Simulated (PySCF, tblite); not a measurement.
# CH4F3P3Si: geometry, infrared bands and NMR shifts

What infrared bands and NMR shifts should CH4F3P3Si (`FC(F)(F)p1[pH]p1[SiH3]`) show?

Programs: tblite 0.8.0 and PySCF 2.14.0, with density-fitted response routines of our own. Each step states its level of theory. These are calculated values for one molecule in the gas phase, unless marked as measured. Atoms count from 0, in the outputs and in this text.

## (1) Starting geometry

12 atoms, charge 0, multiplicity 1; geometry from: force field or distance geometry start.

Bonds of the start (Å): F0–C1 1.35, C1–F2 1.32, C1–F3 1.34, C1–P4 1.77, P4–P5 2.28, P5–P6 2.30, P6–Si7 2.23, P6–P4 2.29, P5–H8 1.42, Si7–H9 1.48, Si7–H10 1.48, Si7–H11 1.49.

## (2) Optimising the geometry with GFN2-xTB

What the job is given:

```
{"job": {"kind": "relax", "xc": "GFN2-xTB", "basis": "xTB"}, "charge": 0, "multiplicity": 1}
F     -2.342800    -2.125900     0.115700
C     -2.388500    -0.791400    -0.056000
F     -2.430300    -0.459600    -1.329400
F     -3.381000    -0.240500     0.648500
P     -0.908800    -0.212100     0.734200
P     -0.564600     1.693500    -0.471500
P      0.533400    -0.239500    -1.046100
Si     2.444900    -0.004700     0.071500
H      0.433000     2.272500     0.362800
H      2.366700     1.143300     1.005400
H      3.536800     0.214900    -0.903300
H      2.702500    -1.251100     0.842100
```

Command:

```bash
$ OMP_NUM_THREADS=1 python probes_run.py task.json out
```

This one command runs all jobs of the session in turn.

Log:

```text
step      E/eV     max force
  0    -752.86186    4.445
  1    -753.23835    2.538
  2    -753.48764    0.599
  3    -753.51165    0.355
  4    -753.52943    0.135
  5    -753.53084    0.122
  6    -753.53649    0.208
  7    -753.53944    0.220
  8    -753.54310    0.142
  9    -753.54466    0.103
 10    -753.54575    0.107
 11    -753.54671    0.106
 12    -753.54802    0.104
 13    -753.54940    0.114
 14    -753.55056    0.089
 15    -753.55134    0.077
 16    -753.55187    0.068
 17    -753.55225    0.057
 18    -753.55252    0.043
 19    -753.55275    0.047
 20    -753.55306    0.052
 21    -753.55344    0.074
 22    -753.55379    0.074
 23    -753.55402    0.052
 24    -753.55417    0.033
 25    -753.55431    0.034
 26    -753.55448    0.049
 27    -753.55469    0.058
 28    -753.55494    0.060
 29    -753.55521    0.054
 30    -753.55544    0.042
 31    -753.55558    0.025
 32    -753.55564    0.024
 33    -753.55571    0.026
 34    -753.55581    0.031
 35    -753.55596    0.042
 36    -753.55612    0.040
 37    -753.55621    0.022
 38    -753.55626    0.019
 39    -753.55629    0.020
 40    -753.55634    0.021
 41    -753.55642    0.029
 42    -753.55653    0.045
 43    -753.55667    0.051
 44    -753.55681    0.040
 45    -753.55691    0.022
 46    -753.55698    0.031
 47    -753.55706    0.037
 48    -753.55719    0.041
 49    -753.55736    0.048
 50    -753.55755    0.040
 51    -753.55769    0.030
 52    -753.55781    0.034
 53    -753.55793    0.031
 54    -753.55808    0.036
 55    -753.55825    0.039
 56    -753.55844    0.037
 57    -753.55869    0.058
 58    -753.55898    0.062
 59    -753.55923    0.044
 60    -753.55936    0.022
 61    -753.55944    0.025
 62    -753.55954    0.032
 63    -753.55972    0.046
 64    -753.55998    0.051
 65    -753.56021    0.046
 66    -753.56035    0.023
 67    -753.56040    0.022
 68    -753.56043    0.021
 69    -753.56051    0.026
 70    -753.56062    0.031
 71    -753.56073    0.022
 72    -753.56079    0.020
 73    -753.56081    0.014
 74    -753.56083    0.011
 75    -753.56085    0.008
```

Relaxation path: (not every step is listed)

```csv
step,energy from step 0 (eV),largest force (eV/Å)
0,0.0000,4.4448
1,-0.3765,2.5383
2,-0.6258,0.5987
3,-0.6498,0.3546
4,-0.6676,0.1348
5,-0.6690,0.1222
6,-0.6746,0.2083
7,-0.6776,0.2195
8,-0.6812,0.1421
14,-0.6887,0.0885
20,-0.6912,0.0522
26,-0.6926,0.0490
32,-0.6938,0.0241
38,-0.6944,0.0186
44,-0.6950,0.0404
50,-0.6957,0.0397
56,-0.6966,0.0372
62,-0.6977,0.0323
68,-0.6986,0.0206
70,-0.6988,0.0309
71,-0.6989,0.0220
72,-0.6989,0.0197
73,-0.6989,0.0144
74,-0.6990,0.0114
75,-0.6990,0.0083
```

Close pairs (by a distance rule), those that changed most:

```csv
bond,before (Å),after (Å),change (Å)
P4–P6,2.291,2.164,-0.128
P4–P5,2.281,2.164,-0.118
C1–P4,1.775,1.883,+0.108
P5–P6,2.296,2.202,-0.094
P6–Si7,2.227,2.272,+0.045
Si7–H11,1.488,1.461,-0.027
C1–F2,1.317,1.340,+0.023
P5–H8,1.424,1.404,-0.019
```

The next job starts from the end point, and lists it.

## (3) Vibrational analysis with GFN2-xTB

What the job is given:

```
{"job": {"kind": "ir", "xc": "GFN2-xTB", "basis": "xTB"}, "charge": 0, "multiplicity": 1}
F     -2.244513    -2.066372    -0.005115
C     -2.329276    -0.729664     0.001883
F     -2.570852    -0.351374    -1.260778
F     -3.421396    -0.415505     0.711623
P     -0.792930     0.033908     0.778170
P     -0.572279     1.611611    -0.685776
P      0.495400    -0.299028    -0.927910
Si     2.469685    -0.048551     0.168348
H      0.372574     2.296448     0.095646
H      2.387324     0.952905     1.239044
H      3.418993     0.378810    -0.859344
H      2.788468    -1.363874     0.718182
```

Log:

```text
mode    cm-1     km/mol
  1      28.3      0.04
  2      33.0      0.10
  3      78.4      0.22
  4      83.3      0.32
  5     138.5      3.65
  6     164.2      0.03
  7     254.3      0.37
  8     259.8      0.47
  9     382.5      2.97
 10     418.2     23.07
 11     425.8     13.70
 12     452.5     16.54
 13     470.8      8.72
 14     476.5     26.12
 15     495.6     12.95
 16     517.3     26.48
 17     596.8     18.80
 18     646.9      6.53
 19     675.1     24.73
 20     731.2    123.41
 21     738.2    555.59
 22     762.4    116.96
 23     785.7      6.05
 24    1049.2    193.91
 25    1049.9    183.19
 26    1073.0    264.29
 27    2189.6     53.62
 28    2214.2    156.74
 29    2264.7    130.27
 30    2285.6    206.77
```

Which atoms move in the most intense modes:

```csv
cm⁻¹,km/mol,atoms
731,123.4,"H10 48 %, H11 41 %"
738,555.6,"H10 32 %, H11 30 %, H9 29 %"
1049,193.9,"C1 72 %, F2 17 %"
1050,183.2,"C1 71 %, F0 17 %, F3 11 %"
1073,264.3,"C1 68 %, F3 11 %, F0 11 %"
2214,156.7,H9 86 %
2265,130.3,"H10 83 %, H11 13 %"
2286,206.8,"H11 83 %, H10 13 %"
```

## (4) Chemical shifts: PBE0/pcSseg-1

The job, as its differences from that of step 3:

```diff
@@ -1,2 +1,2 @@
-{"job": {"kind": "ir", "xc": "GFN2-xTB", "basis": "xTB"}, "charge": 0, "multiplicity": 1}
+{"job": {"kind": "nmr", "xc": "PBE0", "basis": "pcSseg-1"}, "charge": 0, "multiplicity": 1}
 F     -2.244513    -2.066372    -0.005115
```

Level: GIAO PBE0/pcSseg-1 NMR shielding, non-relativistic, gas phase.

Log:

```text
coarse grid: 13320 points
cycle   1  E = -1652.5014968367  dE =  1.133e+00  |g| = 8.516e-01  |ddm| = 3.477e+00
cycle   2  E = -1652.3495092038  dE =  1.520e-01  |g| = 1.324e+00  |ddm| = 1.118e+00
cycle   3  E = -1652.6234567911  dE = -2.739e-01  |g| = 6.222e-02  |ddm| = 7.098e-01
cycle   4  E = -1652.6239656073  dE = -5.088e-04  |g| = 4.428e-02  |ddm| = 1.605e-01
cycle   5  E = -1652.6246098109  dE = -6.442e-04  |g| = 9.236e-03  |ddm| = 7.812e-02
cycle   6  E = -1652.6246299873  dE = -2.018e-05  |g| = 2.996e-03  |ddm| = 1.603e-02
cycle   7  E = -1652.6246326013  dE = -2.614e-06  |g| = 7.298e-04  |ddm| = 5.082e-03
final grid: 115216 points
cycle   8  E = -1652.6904896375  dE = -3.732e-05  |g| = 5.102e-03  |ddm| = 2.651e-02
cycle   9  E = -1652.6904861385  dE =  3.499e-06  |g| = 6.972e-03  |ddm| = 8.895e-03
cycle  10  E = -1652.6904948756  dE = -8.737e-06  |g| = 4.961e-04  |ddm| = 4.504e-03
cycle  11  E = -1652.6904949183  dE = -4.268e-08  |g| = 2.482e-04  |ddm| = 9.636e-04
cycle  12  E = -1652.6904949335  dE = -1.518e-08  |g| = 5.948e-05  |ddm| = 3.765e-04
cycle  13  E = -1652.6904949345  dE = -1.033e-09  |g| = 1.683e-05  |ddm| = 1.084e-04
cycle  14  E = -1652.6904949346  dE = -7.185e-11  |g| = 5.845e-06  |ddm| = 3.139e-05
converged SCF energy = -1652.6904949346

GIAO shielding tensors (ppm)
atom      isotropic    diamagn.    paramagn.     s11        s22        s33       span
  0 F      227.752     473.951    -246.200    136.035    222.911    324.308    188.273
  1 C       47.823     251.739    -203.916     38.700     41.852     62.917     24.217
  2 F      249.137     475.614    -226.477    167.003    255.052    325.356    158.353
  3 F      233.340     470.743    -237.403    140.751    229.364    329.904    189.154
  4 P      501.915     966.112    -464.196    320.248    358.213    827.285    507.038
  5 P      593.696     965.674    -371.978    426.645    526.043    828.400    401.755
  6 P      652.281     967.252    -314.971    437.013    633.220    886.609    449.595
  7 Si     398.536     879.627    -481.091    321.987    413.593    460.029    138.042
  8 H       31.100      30.567       0.533     22.937     26.267     44.097     21.160
  9 H       28.680      29.093      -0.413     24.192     27.329     34.519     10.327
 10 H       27.380      28.580      -1.200     23.282     24.588     34.271     10.989
 11 H       27.120      28.636      -1.515     22.866     24.505     33.991     11.125
```

It took 36 s on 1 thread of Arm Neoverse V1, shared host; peak memory 0.82 GiB.

The references, computed at this level on geometries of the same kind, shield at (ppm): ¹H TMS 31.72, ¹³C TMS 186.9, ²⁹Si TMS 349.2, ¹⁹F CFCl3 170.9, ³¹P H3PO4 318.4. Their shielding less the atom's gives the shift. The references are single molecules in the gas phase. Atoms listed in one row are averaged.

```csv
atoms,σ (ppm),δ (ppm),δ scaled to CDCl3
C1,47.8,139.1,133.8
"H9, H10, H11",27.73,3.99,–
H8,31.10,0.62,–
"F0, F2, F3",236.7,-65.8,–
P4,501.9,-183.5,–
P5,593.7,-275.3,–
P6,652.3,-333.9,–
Si7,398.5,-49.4,–
```

The scaled column applies a straight-line fit of computed shieldings to shifts measured in CDCl3, and one for carbons that bear F (root-mean-square error 0.16 ppm for H, 1.9 ppm for C).

Charges from the same density, by scheme (e):

```csv
atoms,Mulliken,IAO,Hirshfeld,ESP fit
"F0, F2, F3",-0.26,-0.27,-0.09,-0.21
C1,0.62,0.63,0.20,0.67
P4,0.03,0.14,0.04,-0.15
P5,0.02,0.05,0.03,-0.07
P6,-0.21,-0.11,-0.04,-0.15
Si7,0.37,0.42,0.26,0.43
```

Mayer bond orders: F0–C1 0.99, C1–F2 0.97, C1–F3 0.99, C1–P4 0.86, P4–P5 0.98, P5–P6 0.91, P6–Si7 0.85, P6–P4 0.96.

Ring of atoms P4, P5, P6: NICS(0) -37.3, NICS(1) -12.4, NICS(1)zz -29.3 ppm.

In rings of three or four atoms NICS is ruled by the nearby σ bonds, so it says little on aromaticity.

Orbitals, density, ELF and potential are computed afterwards from the orbital file.

Frontier orbitals at PBE0/pcSseg-1, with the share of their density that lies nearest to each atom:

```csv
orbital,energy (eV),lies on
HOMO,-7.68,"P6 50 %; P4, P5 about 14 % each; Si7 9 %"
LUMO,-1.25,"P5, P6 about 33 % each; P4 18 %"
```

ELF in a plane through or near 4 of the atoms.

Ten even steps from '0' (0.00) to '9' (1.00):
```
0000000000000000000000000000
0000000000000000000000000000
0000000000000001110000000000
0000000000353224541000000000
0000000003999867874100000000
0000000002999935885100000000
0000000000489512772000000000
0000000110024436840000000000
0000012342111368621101220000
0000244112654563477334541000
0000254371675785486724441000
0000122261565676345451000000
0000025766423443005773000000
0000038999400110038567300000
0000049999400000037875200000
0000028999300000012331000000
0000001442000000000000000000
0000000000000000000000000000
0000000000000000000000000000
0000000000000000000000000000
```
The map spans 12.0 Å across and 9.6 Å up, centred on the molecule. Atoms in the plane (x, y in Å): F0 (2.6, -1.7), C1 (2.4, -0.3), Si7 (-2.4, -0.5), H8 (-0.8, 2.2).

On the surface of density 0.002 e/bohr³ the electrostatic potential runs from -0.63 V near P6 to 1.40 V near H10.

## (5) Results

| quantity | value |
| --- | --- |
| strongest single infrared mode (GFN2-xTB) | 738 cm⁻¹, 556 km/mol |
| zero-point energy (GFN2-xTB) | 31.1 kcal/mol |
| ¹³C shifts against TMS (PBE0/pcSseg-1) | 139.1 ppm |
| ¹H shifts against TMS (PBE0/pcSseg-1) | 3.99, 0.62 ppm |
| ¹⁹F shifts against CFCl3 (PBE0/pcSseg-1) | -65.8 ppm |
| ³¹P shifts against H3PO4 (PBE0/pcSseg-1) | -183.5, -275.3, -333.9 ppm |
| ²⁹Si shifts against TMS (PBE0/pcSseg-1) | -49.4 ppm |
| surface potential, least and greatest | -0.63 V and 1.40 V |

**Reading.** The optimisation took 75 steps and gained 0.699 eV; among the bonded pairs, P4–P6 changed most, from 2.291 to 2.164 Å. No mode is imaginary among the 30: a minimum at this level. The strongest single mode, at 738 cm⁻¹, has its largest shares on H10, H11 and H9 (the list is cut at 3 atoms). Unscaled tight-binding wavenumbers are off by several per cent, some by more. Its intensities can rank the bands wrongly. At PBE0/pcSseg-1: The widest tensor belongs to P4: span 507 ppm, with a paramagnetic part of -464 ppm. By nearest atom (PBE0/pcSseg-1), the HOMO sits on P6 50 %; P4, P5 about 14 % each and the LUMO on P5, P6 about 33 % each; P4 18 %.
